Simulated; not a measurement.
Run this with the DFT code, driven from Python and show what comes out.

`run_pdos.py`:
```python
# -*- coding: utf-8 -*-
import warnings

import dft as az
import numpy as np

warnings.simplefilter("ignore", az.DeckWarning)

lattice = az.Lattice.of(
    (0.0, 4.109715, 4.109715),
    (4.109715, 0.0, 4.109715),
    (4.109715, 4.109715, 0.0),
)
sites = [
    ("Na", (0.5, 0.5, 0.5)),
    ("Sr", (0.25, 0.25, 0.25)),
    ("Sr", (0.75, 0.75, 0.75)),
    ("I", (0.0, 0.0, 0.0)),
    ("O", (0.769851, 0.230149, 0.230149)),
    ("O", (0.230149, 0.769851, 0.769851)),
    ("O", (0.230149, 0.769851, 0.230149)),
    ("O", (0.769851, 0.230149, 0.769851)),
    ("O", (0.230149, 0.230149, 0.769851)),
    ("O", (0.769851, 0.769851, 0.230149)),
]
structure = az.Crystal(lattice=lattice)
for symbol, position in sites:
    structure = structure.atom(symbol, position)

base = (
    structure.calculation()
    .functional("lda")
    .kpoints(length=22)
    .occupations("methfessel_paxton", width=0.15)
    .scf(extra_bands=26)
    .density_of_states(projected=True, energy_step=0.05)
)
with warnings.catch_warnings(record=True) as caught:
    warnings.simplefilter("always")
    out = base.run(threads=1)
print("warnings raised:", sorted(w.category.__name__ for w in caught) or "none")
data = out.report

dos = out.density_of_states()
energy = np.asarray(dos.energies_ev) - dos.fermi_ev
curves = {}
for site in out.projected_density_of_states().sites:
    for shell in site.shells:
        weight = sum(np.sum(curve.g_bin_mean_per_ev, axis=0) for curve in shell.curves)
        name = f"{site.species} {shell.label}"
        curves[name] = curves.get(name, 0) + weight

step = energy[1] - energy[0]
windows = [(-8, -4), (-4, 0), (0, 6)]
print("states by shell in windows of E - E_F (eV):", windows)
for name, g in curves.items():
    print(f"{name:8s}", " ".join(f"{step * g[(energy >= a) & (energy < b)].sum():8.3f}" for a, b in windows))
filled = (energy < 0) & (energy > -8)
for name, g in curves.items():
    if g[filled].sum() * step > 0.5:
        print(f"centre of {name}: {np.average(energy[filled], weights=g[filled]):.2f} eV")
```

```console
$ python run_pdos.py
warnings raised: ['DeckWarning', 'PlacementWarning']
states by shell in windows of E - E_F (eV): [(-8, -4), (-4, 0), (0, 6)]
Na 2S       0.002    0.004    0.004
Na 3S       0.067    0.061    0.419
Na 2P       0.014    0.013    0.004
Sr 4S       0.007    0.007    0.013
Sr 5S       0.254    0.168    1.232
Sr 4P       0.051    0.071    0.015
I 5S        0.001    0.002    0.526
I 5P        1.312    0.039    1.083
I 4D        0.004    0.016    0.000
O 2S        0.834    0.079    0.524
O 2P        7.649   22.408    2.175
centre of I 5P: -6.67 eV
centre of O 2S: -6.39 eV
centre of O 2P: -3.31 eV
```

Along an axis with an odd division the mesh misses the point at one half; a gap read on a finite mesh is an upper bound on this functional's gap. Semilocal gaps usually lie well under measured ones. The empty d shell of the heavier alkali and alkaline-earth atoms, which makes much of a conduction band, may have no channel. An opening on this mesh may only mean that it misses a point where bands touch. The crystal has a gap of about 2.25 eV on the mesh; bins of finite width blur the band edges. The structure comes from a database of computed cells and needn't be a stable or known phase. Curves are summed over the cell's atoms. Only shells that the potentials hold have channels, so projections don't add up to the total, least of all where a shell is missing (p of most metals); heights and places of peaks move with the mesh. The density of states is complete only as far up as bands were computed. A band centre counts only the states inside the window taken. Finished in 7.2 s on 1 thread of Arm Neoverse V1, with other jobs on the host, peak memory 0.47 GiB.

(A comment or docstring line of the script was reworded after the run, the code is as it ran.)
